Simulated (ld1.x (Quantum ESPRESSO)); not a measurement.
# Li: generating and testing an ultrasoft potential

Aim: build the potential from the settings below, then test how well it stands in for the atom: other configurations, scattering, ghost states and the plane-wave cutoff that it needs.

The numbers are computed with ld1.x (Quantum ESPRESSO) 7.5 (LDA (PW92), scalar-relativistic, spin-unpolarised reference atom).

### Step 1. Settings

Typed settings, in words:

```
element                 : lithium (Li, Z = 3)
type                    : ultrasoft
frozen core             : none
valence charge          : 3
reference configuration : 1s2 2s1 2p0
partial waves           : 1s (bound): rcut 0.90, rcutus 0.95 bohr; 2s (bound): rcut 0.90, rcutus 0.95 bohr; 2p (bound, empty): rcut 3.55, rcutus 4.80 bohr; 2p channel at 5.3 Ry: rcut 3.55, rcutus 4.80 bohr; 3d channel at 0.05 Ry: rcut 3.45, rcutus 4.25 bohr; 3d channel at 1.75 Ry: rcut 3.45, rcutus 4.25 bohr
local potential         : all-electron potential smoothed inside 3.15 bohr (lloc = -1)
core correction         : not asked for
augmentation charge     : PSQ, inside the norm-conserving radii
```

The outer shells as boxes (Hund's rule for the drawing; the calculation is spin-unpolarised):

```
1s [↑↓]
2s [↑ ]
2p [  ][  ][  ]
```

### Step 2. The generation run

Li.in

```
 &input
   title='Li', zed=3., rel=1, dft='PW', iswitch=3,
   config='[He] 2s1 2p0 3d-2',
   nld=3, rlderiv=5.20, eminld=-6.0, emaxld=5.0, deld=0.02
 /
 &inputp
   pseudotype=3, tm=.true., lloc=-1, rcloc=3.15,
   nlcc=.false.,
   which_augfun='PSQ', rmatch_augfun_nc=.true.,
   file_pseudopw='Li.UPF', file_wfcaegen='ae.wfc', file_wfcncgen='nc.wfc', file_beta='beta', file_chi='chi', file_wfcusgen='us.wfc'
 /
6
1S  1  0   2.00   0.00  0.90  0.95  0.0
2S  2  0   1.00   0.00  0.90  0.95  0.0
2P  2  1   0.00   0.00  3.55  4.80  0.0
2P  2  1   0.00   5.30  3.55  4.80  0.0
3D  3  2  -2.00   0.05  3.45  4.25  0.0
3D  3  2  -2.00   1.75  3.45  4.25  0.0
 &test
   configts(1)='1s2 2s1 2p0'
 /
```

Command:

```bash
$ ld1.x < Li.in > Li.out
```

What the program wrote to Li.out (without the banner and most projector matrices):

```text
     Program LD1 v.7.5
     --------------------------- All-electron run ----------------------------

     Li
     scalar relativistic calculation

     atomic number is  3.00
     dft =PW   lsd =0 sic =0 latt =0  beta=0.20 tr2=1.0E-14
     Exchange-correlation= PW
                           (   1   4   0   0   0   0   0)
     mesh =1017 r(mesh) =  99.62247 a.u. xmin = -7.00 dx = 0.01250
     1 Ry =  13.60569312 eV, c = 137.03599908

     n l     nl                  e(Ry)          e(Ha)          e(eV)
     1 0     1S 1( 2.00)        -3.7567        -1.8784       -51.1131
     2 0     2S 1( 1.00)        -0.2112        -0.1056        -2.8737
     2 1     2P 1( 0.00)        -0.0828        -0.0414        -1.1264

     final scf error:  4.5E-15 reached in  14 iterations

     Etot =     -14.670761 Ry,      -7.335380 Ha,    -199.605871 eV

     Ekin =      14.478460 Ry,       7.239230 Ha,     196.989483 eV
     Encl =     -33.827576 Ry,     -16.913788 Ha,    -460.247624 eV
     Eh   =       7.982305 Ry,       3.991153 Ha,     108.604799 eV
     Exc  =      -3.303950 Ry,      -1.651975 Ha,     -44.952529 eV

     normalization and overlap integrals

     s(1S/1S) =  1.000000  <r> =   0.5887  <r2> =    0.4763  r(max) =   0.3638
     s(2S/2S) =  1.000000  <r> =   3.9332  <r2> =   18.4634  r(max) =   3.1233
     s(2P/2P) =  1.000000  <r> =   5.0143  <r2> =   31.0248  r(max) =   3.9114

     ------------------------ End of All-electron run ------------------------

     --------------------- Generating US pseudopotential ---------------------

      Generating local potential from pseudized AE potential:
      Matching radius rcloc =   3.1500

      Local pseudo, rcloc= 3.163 Estimated cut-off energy=     2.29 Ry
      Wfc-us  1S rcutus= 0.953  Estimated cut-off energy=    54.59 Ry
      Wfc-us  2S rcutus= 0.953  Estimated cut-off energy=   106.99 Ry
      Wfc-us  2P rcutus= 4.837  Estimated cut-off energy=     3.27 Ry
      Wfc-us  2P rcutus= 4.837  Estimated cut-off energy=     3.19 Ry
      Wfc-us  3D rcutus= 4.269  Estimated cut-off energy=     5.67 Ry
      Wfc-us  3D rcutus= 4.269  Estimated cut-off energy=    11.43 Ry

      Problem with multipole  4  1:  5  2 l3=  3     -0.0000145
      Problem with multipole  4  1:  6  2 l3=  3     -0.0000779

     Q pseudized with Bessel functions
     Expected ecutrho=     431.5737 due to l1=  0   l2=  2

     ------------------- End of pseudopotential generation -------------------

     [... the all-electron block is printed once more ...]


     Computing logarithmic derivative in   5.18182
     Computing logarithmic derivative in   5.18182
     Computing the partial wave expansion
     R is outside the sphere for l=    0 j= 0.00
     R is outside the sphere for l=    0 j= 0.00
     R is outside the sphere for l=    1 j= 0.00
     R is outside the sphere for l=    1 j= 0.00
     R is outside the sphere for l=    2 j= 0.00
     R is outside the sphere for l=    2 j= 0.00

     ---------------------- Testing the pseudopotential ----------------------

     Li
     scalar relativistic calculation

     atomic number is  3.00   valence charge is  3.00
     dft =PW   lsd =0 sic =0 latt =0  beta=0.20 tr2=1.0E-14
     mesh =1017 r(mesh) =  99.62247 xmin = -7.00 dx = 0.01250

     n l     nl             e AE (Ry)        e PS (Ry)    De AE-PS (Ry)
     1 0     1S   1( 2.00)       -3.75674       -3.75673       -0.00001
     2 0     2S   1( 1.00)       -0.21122       -0.21122       -0.00000
     2 1     2P   1( 0.00)       -0.08279       -0.08279       -0.00000

     eps = 4.3E-18  iter =  4

     Etot =     -14.670761 Ry,      -7.335380 Ha,    -199.605871 eV
     Etotps =   -14.456779 Ry,      -7.228390 Ha,    -196.694503 eV

     Ekin =       6.815395 Ry,       3.407697 Ha,      92.728170 eV
     Encl =     -14.075169 Ry,      -7.037585 Ha,    -191.502434 eV
     Ehrt =       7.725601 Ry,       3.862801 Ha,     105.112157 eV
     Ecxc =      -3.173293 Ry,      -1.586647 Ha,     -43.174856 eV
     Epseu=     -11.749312 Ry,      -5.874656 Ha,    -159.857540 eV

     ---------------------- End of pseudopotential test ----------------------
```

Run time: 0.93 s. Hardware: 1 thread, shared host. (Generation and the later configuration tests together.)

All-electron and pseudo partial waves u(r) = r·R(r), from the program's wave files:

| r (bohr) | 2s AE | 2s PS | 2p AE | 2p PS |
| --- | --- | --- | --- | --- |
| 0.240 | -0.1862 | -0.1604 | 0.0198 | 0.0054 |
| 0.480 | -0.1566 | -0.1639 | 0.0599 | 0.0212 |
| 0.720 | -0.0578 | -0.0597 | 0.1061 | 0.0465 |
| 0.960 | 0.0558 | 0.0558 | 0.1525 | 0.0799 |
| 1.200 | 0.1631 | 0.1631 | 0.1966 | 0.1193 |
| 1.440 | 0.2561 | 0.2561 | 0.2373 | 0.1626 |
| 1.680 | 0.3331 | 0.3331 | 0.2745 | 0.2076 |
| 1.920 | 0.3946 | 0.3946 | 0.3079 | 0.2519 |
| 2.160 | 0.4415 | 0.4415 | 0.3374 | 0.2936 |
| 2.400 | 0.4755 | 0.4755 | 0.3628 | 0.3309 |
| 2.640 | 0.4978 | 0.4978 | 0.3839 | 0.3628 |
| 2.880 | 0.5101 | 0.5101 | 0.4008 | 0.3885 |
| 3.120 | 0.5140 | 0.5140 | 0.4136 | 0.4078 |
| 3.360 | 0.5107 | 0.5107 | 0.4226 | 0.4209 |
| 3.600 | 0.5017 | 0.5017 | 0.4280 | 0.4284 |
| 3.840 | 0.4881 | 0.4881 | 0.4302 | 0.4313 |
| 4.080 | 0.4710 | 0.4710 | 0.4295 | 0.4304 |
| 4.320 | 0.4513 | 0.4513 | 0.4261 | 0.4266 |
| 4.560 | 0.4297 | 0.4297 | 0.4205 | 0.4206 |
| 4.800 | 0.4069 | 0.4069 | 0.4130 | 0.4130 |
| 5.040 | 0.3835 | 0.3835 | 0.4038 | 0.4038 |
| 5.280 | 0.3598 | 0.3598 | 0.3932 | 0.3932 |
| 5.520 | 0.3363 | 0.3363 | 0.3815 | 0.3815 |
| 5.760 | 0.3133 | 0.3133 | 0.3689 | 0.3689 |
| 6.000 | 0.2908 | 0.2908 | 0.3557 | 0.3557 |
| 6.240 | 0.2692 | 0.2692 | 0.3419 | 0.3419 |

### Step 3. Configuration tests

Li.test.in

```
 &input
   title='Li', zed=3., rel=1, dft='PW', iswitch=2,
   config='[He] 2s1 2p0 3d-2'
 /
 &test
   file_pseudo='Li.UPF', nconf=7,
   configts(1)='1s2 2s1 2p0',
   configts(2)='1s2 2s0 2p0',
   configts(3)='1s2 2s0.5 2p0',
   configts(4)='1s2 2s0 2p1',
   configts(5)='1s1 2s1 2p0',
   configts(6)='1s2 2s1 2p0', lsdts(6)=1,
   configts(7)='1s2 2s0.5 2p0', lsdts(7)=1
 /
```

Command:

```bash
$ ld1.x < Li.test.in > Li.test.out
```

Li.test.out, the pseudopotential blocks, each with the warnings that came before it:

```text
     ---------------------- Testing the pseudopotential ----------------------

     Li
     scalar relativistic calculation

     atomic number is  3.00   valence charge is  3.00
     dft =PW   lsd =0 sic =0 latt =0  beta=0.20 tr2=1.0E-14
     mesh =1017 r(mesh) =  99.62247 xmin = -7.00 dx = 0.01250

     n l     nl             e AE (Ry)        e PS (Ry)    De AE-PS (Ry)
     1 0     1S   1( 2.00)       -3.75674       -3.75673       -0.00001
     2 0     2S   1( 1.00)       -0.21122       -0.21122       -0.00000
     2 1     2P   1( 0.00)       -0.08279       -0.08279       -0.00000

     eps = 4.2E-18  iter =  4

     Etot =     -14.670761 Ry,      -7.335380 Ha,    -199.605871 eV
     Etotps =   -14.456779 Ry,      -7.228390 Ha,    -196.694503 eV

     Ekin =       6.815395 Ry,       3.407697 Ha,      92.728170 eV
     Encl =     -14.075169 Ry,      -7.037585 Ha,    -191.502434 eV
     Ehrt =       7.725601 Ry,       3.862801 Ha,     105.112157 eV
     Ecxc =      -3.173293 Ry,      -1.586647 Ha,     -43.174856 eV
     Epseu=     -11.749312 Ry,      -5.874656 Ha,    -159.857540 eV

     ---------------------- End of pseudopotential test ----------------------

     Warning: n=1, l=0 expected 0 nodes, found 1
     ---------------------- Testing the pseudopotential ----------------------

     Li
     scalar relativistic calculation

     atomic number is  3.00   valence charge is  3.00
     dft =PW   lsd =0 sic =0 latt =0  beta=0.20 tr2=1.0E-14
     mesh =1017 r(mesh) =  99.62247 xmin = -7.00 dx = 0.01250

     n l     nl             e AE (Ry)        e PS (Ry)    De AE-PS (Ry)
     1 0     1S   1( 2.00)       -4.38025       -4.37903       -0.00122
     2 0     2S   1( 0.00)       -0.47987       -0.47972       -0.00015
     2 1     2P   1( 0.00)       -0.33584       -0.33520       -0.00064

     eps = 3.4E-15  iter =  4

     Etot =     -14.285865 Ry,      -7.142933 Ha,    -194.369102 eV
     Etotps =   -14.071899 Ry,      -7.035950 Ha,    -191.457942 eV
     dEtot_ae =       0.384895 Ry
     dEtot_ps =       0.384880 Ry,   Delta E=       0.000015 Ry

     Ekin =       6.471207 Ry,       3.235603 Ha,      88.045250 eV
     Encl =     -12.244513 Ry,      -6.122256 Ha,    -166.595080 eV
     Ehrt =       6.234224 Ry,       3.117112 Ha,      84.820935 eV
     Ecxc =      -2.930534 Ry,      -1.465267 Ha,     -39.871940 eV
     Epseu=     -11.602283 Ry,      -5.801142 Ha,    -157.857107 eV

     ---------------------- End of pseudopotential test ----------------------

     ---------------------- Testing the pseudopotential ----------------------

     Li
     scalar relativistic calculation

     atomic number is  3.00   valence charge is  3.00
     dft =PW   lsd =0 sic =0 latt =0  beta=0.20 tr2=1.0E-14
     mesh =1017 r(mesh) =  99.62247 xmin = -7.00 dx = 0.01250

     n l     nl             e AE (Ry)        e PS (Ry)    De AE-PS (Ry)
     1 0     1S   1( 2.00)       -4.04200       -4.04164       -0.00036
     2 0     2S   1( 0.50)       -0.39090       -0.39090       -0.00000
     2 1     2P   1( 0.00)       -0.24708       -0.24702       -0.00005

     eps = 3.0E-15  iter =  6

     Etot =     -14.520610 Ry,      -7.260305 Ha,    -197.562960 eV
     Etotps =   -14.306627 Ry,      -7.153313 Ha,    -194.651571 eV
     dEtot_ae =       0.150151 Ry
     dEtot_ps =       0.150153 Ry,   Delta E=      -0.000001 Ry

     Ekin =       6.685505 Ry,       3.342752 Ha,      90.960925 eV
     Encl =     -13.235328 Ry,      -6.617664 Ha,    -180.075817 eV
     Ehrt =       6.983079 Ry,       3.491539 Ha,      95.009626 eV
     Ecxc =      -3.045858 Ry,      -1.522929 Ha,     -41.441003 eV
     Epseu=     -11.694024 Ry,      -5.847012 Ha,    -159.105302 eV

     ---------------------- End of pseudopotential test ----------------------

     ---------------------- Testing the pseudopotential ----------------------

     Li
     scalar relativistic calculation

     atomic number is  3.00   valence charge is  3.00
     dft =PW   lsd =0 sic =0 latt =0  beta=0.20 tr2=1.0E-14
     mesh =1017 r(mesh) =  99.62247 xmin = -7.00 dx = 0.01250

     n l     nl             e AE (Ry)        e PS (Ry)    De AE-PS (Ry)
     1 0     1S   1( 2.00)       -3.86284       -3.81754       -0.04530  !
     2 0     2S   1( 0.00)       -0.24563       -0.23811       -0.00752  !
     2 1     2P   1( 1.00)       -0.11624       -0.11458       -0.00167

     eps = 4.6E-15  iter = 10

     Etot =     -14.541936 Ry,      -7.270968 Ha,    -197.853116 eV
     Etotps =   -14.330738 Ry,      -7.165369 Ha,    -194.979625 eV
     dEtot_ae =       0.128825 Ry
     dEtot_ps =       0.126041 Ry,   Delta E=       0.002784 Ry

     Ekin =       6.619763 Ry,       3.309881 Ha,      90.066463 eV
     Encl =     -13.881237 Ry,      -6.940619 Ha,    -188.863856 eV
     Ehrt =       7.566715 Ry,       3.783357 Ha,     102.950400 eV
     Ecxc =      -3.146792 Ry,      -1.573396 Ha,     -42.814282 eV
     Epseu=     -11.489187 Ry,      -5.744593 Ha,    -156.318351 eV

     ---------------------- End of pseudopotential test ----------------------

     ---------------------- Testing the pseudopotential ----------------------

     Li
     scalar relativistic calculation

     atomic number is  3.00   valence charge is  3.00
     dft =PW   lsd =0 sic =0 latt =0  beta=0.20 tr2=1.0E-14
     mesh =1017 r(mesh) =  99.62247 xmin = -7.00 dx = 0.01250

     n l     nl             e AE (Ry)        e PS (Ry)    De AE-PS (Ry)
     1 0     1S   1( 1.00)       -6.22221       -6.15084       -0.07138  !
     2 0     2S   1( 1.00)       -0.90387       -0.89870       -0.00517  !
     2 1     2P   1( 0.00)       -0.74610       -0.72762       -0.01848  !

     eps = 4.5E-16  iter =  7

     Etot =      -9.717759 Ry,      -4.858880 Ha,    -132.216848 eV
     Etotps =    -9.532381 Ry,      -4.766191 Ha,    -129.694655 eV
     dEtot_ae =       4.953002 Ry
     dEtot_ps =       4.924398 Ry,   Delta E=       0.028604 Ry

     Ekin =       4.899695 Ry,       2.449847 Ha,      66.663745 eV
     Encl =      -8.913921 Ry,      -4.456961 Ha,    -121.280078 eV
     Ehrt =       2.992104 Ry,       1.496052 Ha,      40.709648 eV
     Ecxc =      -1.640309 Ry,      -0.820155 Ha,     -22.317547 eV
     Epseu=      -6.869949 Ry,      -3.434975 Ha,     -93.470422 eV

     ---------------------- End of pseudopotential test ----------------------

     ---------------------- Testing the pseudopotential ----------------------

     Li
     scalar relativistic calculation

     atomic number is  3.00   valence charge is  3.00
     dft =PW   lsd =1 sic =0 latt =0  beta=0.20 tr2=1.0E-14
     mesh =1017 r(mesh) =  99.62247 xmin = -7.00 dx = 0.01250

     n l     nl             e AE (Ry)        e PS (Ry)    De AE-PS (Ry)
     1 0     1S   1( 1.00)       -3.74950       -3.74900       -0.00049
     2 0     2S   1( 1.00)       -0.23261       -0.23260       -0.00001
     2 1     2P   1( 0.00)       -0.09837       -0.09584       -0.00253
     1 0     1S   2( 1.00)       -3.73404       -3.73469        0.00065
     2 0     2S   2( 0.00)       -0.14794       -0.14796        0.00003
     2 1     2P   2( 0.00)       -0.03623       -0.03720        0.00097

     eps = 2.3E-15  iter =  6

     Etot =     -14.688111 Ry,      -7.344056 Ha,    -199.841933 eV
     Etotps =   -14.474118 Ry,      -7.237059 Ha,    -196.930413 eV
     dEtot_ae =      -0.017350 Ry
     dEtot_ps =      -0.017339 Ry,   Delta E=      -0.000011 Ry

     Ekin =       6.837816 Ry,       3.418908 Ha,      93.033222 eV
     Encl =     -14.116010 Ry,      -7.058005 Ha,    -192.058096 eV
     Ehrt =       7.762262 Ry,       3.881131 Ha,     105.610949 eV
     Ecxc =      -3.198629 Ry,      -1.599315 Ha,     -43.519566 eV
     Epseu=     -11.759557 Ry,      -5.879778 Ha,    -159.996921 eV

     ---------------------- End of pseudopotential test ----------------------

     ---------------------- Testing the pseudopotential ----------------------

     Li
     scalar relativistic calculation

     atomic number is  3.00   valence charge is  3.00
     dft =PW   lsd =1 sic =0 latt =0  beta=0.20 tr2=1.0E-14
     mesh =1017 r(mesh) =  99.62247 xmin = -7.00 dx = 0.01250

     n l     nl             e AE (Ry)        e PS (Ry)    De AE-PS (Ry)
     1 0     1S   1( 1.00)       -4.04182       -4.04113       -0.00069
     2 0     2S   1( 0.50)       -0.41045       -0.41043       -0.00001
     2 1     2P   1( 0.00)       -0.26344       -0.25914       -0.00431
     1 0     1S   2( 1.00)       -4.03206       -4.03211        0.00005
     2 0     2S   2( 0.00)       -0.34553       -0.34555        0.00001
     2 1     2P   2( 0.00)       -0.20800       -0.21255        0.00455

     eps = 2.0E-15  iter =  6

     Etot =     -14.527409 Ry,      -7.263704 Ha,    -197.655468 eV
     Etotps =   -14.313422 Ry,      -7.156711 Ha,    -194.744025 eV
     dEtot_ae =       0.143352 Ry
     dEtot_ps =       0.143357 Ry,   Delta E=      -0.000005 Ry

     Ekin =       6.694404 Ry,       3.347202 Ha,      91.082006 eV
     Encl =     -13.248691 Ry,      -6.624345 Ha,    -180.257619 eV
     Ehrt =       6.994300 Ry,       3.497150 Ha,      95.162293 eV
     Ecxc =      -3.055160 Ry,      -1.527580 Ha,     -41.567565 eV
     Epseu=     -11.698275 Ry,      -5.849138 Ha,    -159.163141 eV

     ---------------------- End of pseudopotential test ----------------------
```

The tests as a table, with energies relative to 1s2 2s1 2p0. Spin-polarised rows fill open shells by Hund's rule and count from the unpolarised reference. A star marks tests that logged a warning.

```csv
valence configuration,charge,ΔE all-electron (eV),error AE − PS (meV)
1s2 2s0 2p0 *,+1,5.237,+0.2
1s2 2s0.5 2p0,+0.5,2.043,0.0
1s2 2s0 2p1,0,1.753,+38
1s1 2s1 2p0,+1,67.389,+389
1s2 2s1 2p0 (spin-polarised),0,-0.236,-0.1
1s2 2s0.5 2p0 (spin-polarised),+0.5,1.950,-0.1
```

### Step 4. Logarithmic derivatives

Taken from the files of the generation run. The phase is arctan(r·u′/u) with u = r·R, unwrapped, with energies in Ry. A pole is an energy at which the radial function vanishes at the test radius. The pseudo phase is shifted by a multiple of π to meet the all-electron one at the reference energy. Levels narrower than the energy grid can be missing from the poles. The last column is the largest difference on the grid between −1 and +1 Ry.

| channel | radius (bohr) | reference (Ry) | poles AE | poles PS | window around the reference with phases within 0.05 rad (Ry) | largest difference near zero (rad) |
| --- | --- | --- | --- | --- | --- | --- |
| s | 5.18 | -0.21 | -0.04, 1.39, 3.69 | -0.04, 1.40, 3.76 | below 2.2 | 0.007 |
| p | 5.18 | -0.08 | 0.13, 1.34, 3.34 | -2.29, 0.43 | -0.1 to 0.0 | 2.507 |
| d | 5.18 | 0.05 | 0.79, 2.47, 4.91 | 0.78, 2.46 | below 3.4 | 0.001 |

Phases (rad) along the scan:

| E (Ry) | p AE | p PS | d AE | d PS |
| --- | --- | --- | --- | --- |
| -6.00 | 1.491 | 4.630 | 1.492 | 1.492 |
| -5.48 | 1.487 | 4.626 | 1.489 | 1.489 |
| -4.96 | 1.483 | 4.620 | 1.484 | 1.484 |
| -4.44 | 1.478 | 4.612 | 1.480 | 1.480 |
| -3.92 | 1.472 | 4.600 | 1.474 | 1.474 |
| -3.40 | 1.464 | 4.576 | 1.467 | 1.467 |
| -2.88 | 1.454 | 4.481 | 1.458 | 1.458 |
| -2.36 | 1.442 | 1.600 | 1.446 | 1.446 |
| -1.84 | 1.423 | 1.498 | 1.430 | 1.430 |
| -1.32 | 1.394 | 1.460 | 1.406 | 1.406 |
| -0.80 | 1.333 | 1.411 | 1.363 | 1.363 |
| -0.28 | 1.037 | 1.157 | 1.252 | 1.252 |
| 0.24 | -1.698 | -1.508 | 0.006 | 0.005 |
| 0.76 | -4.127 | -1.620 | -1.556 | -1.558 |
| 1.28 | -4.693 | -1.663 | -1.884 | -1.887 |
| 1.80 | -4.868 | -1.701 | -4.444 | -4.444 |
| 2.32 | -7.074 | -1.750 | -4.682 | -4.683 |
| 2.84 | -7.764 | -1.835 | -4.782 | -4.784 |
| 3.36 | -7.857 | -2.064 | -5.031 | -5.014 |
| 3.88 | -7.932 | -3.298 | -7.598 | -7.500 |
| 4.40 | -8.171 | -4.342 | -7.793 | -7.758 |
| 4.92 | -10.738 | -4.545 | -7.855 | -7.821 |

### Step 5. Plane-wave convergence, by spherical Bessel functions

A separate test, outside the generator: the pseudo-atom's Hamiltonian at the reference potential is diagonalised in spherical Bessel functions j_l(qr) that vanish at 20 bohr, with q² up to the cutoff.

All-electron valence levels (Ry): 1s -3.7567, 2s -0.2112, 2p -0.0828. The lowest levels of each channel (Ry) by cutoff; the last column sums, over occupied levels, occupation times the distance from the level at 400 Ry. A positive value at high cutoff is not a bound level.

| cutoff (Ry) | s #1 | s #2 | p #1 | p #2 | d #1 | f #1 | Σ f·Δε (mRy) |
| --- | --- | --- | --- | --- | --- | --- | --- |
| 8 | -2.7240 | -0.1517 | -2.4659 | -0.0828 | 0.0442 | 0.0993 | 2124.9 |
| 12 | -3.1441 | -0.1673 | -2.4681 | -0.0828 | 0.0442 | 0.0993 | 1269.2 |
| 21 | -3.5569 | -0.1866 | -2.4682 | -0.0828 | 0.0442 | 0.0993 | 424.3 |
| 30 | -3.6845 | -0.1963 | -2.4683 | -0.0828 | 0.0442 | 0.0993 | 159.5 |
| 45 | -3.7490 | -0.2061 | -2.4683 | -0.0828 | 0.0442 | 0.0993 | 20.7 |
| 50 | -3.7542 | -0.2081 | -2.4683 | -0.0828 | 0.0442 | 0.0993 | 8.2 |
| 55 | -3.7556 | -0.2091 | -2.4683 | -0.0828 | 0.0442 | 0.0993 | 4.4 |
| 80 | -3.7564 | -0.2110 | -2.4683 | -0.0828 | 0.0442 | 0.0993 | 0.8 |
| 100 | -3.7566 | -0.2112 | -2.4683 | -0.0828 | 0.0442 | 0.0993 | 0.3 |
| 400 | -3.7567 | -0.2112 | -2.4683 | -0.0828 | 0.0442 | 0.0993 | 0.0 |

The sum stays within 10 mRy from 50 Ry and within 1 mRy from 80 Ry. The sum leaves out empty levels, which can need more. Ghost test: ghost state, bound below the all-electron valence or empty levels of the same l: p at -33.6 eV.

### Step 6. Summary of results

```
                                                quantity                      value
               cutoffs for 10 and 1 mRy, occupied levels            50 Ry and 80 Ry
                                            bound ghosts             p at -33.58 eV
         largest test error (AE − PS), unpolarised tests  +389 meV, for 1s1 2s1 2p0
largest phase difference near zero energy, channels read                  2.507 rad
         lowest eigenvalue of the overlap (Bessel basis)                  0.025 (p)
               density cutoff estimated by the generator                     432 Ry
```

**Reading.** A bound ghost (p) makes it unfit for use: electrons can fall into a state that the atom doesn't have. The worst unpolarised test, 1s1 2s1 2p0, is off by 389 meV on 67.4 eV; by total energies transferability rates as poor. That test lies far up in energy; among those under 40 eV, nearer to bonding, the largest error is 38 meV. By its cutoff, 50 Ry for the looser tolerance, it is of middling hardness. Of the channels read, p scatters worst near zero energy, by up to 2.51 rad.
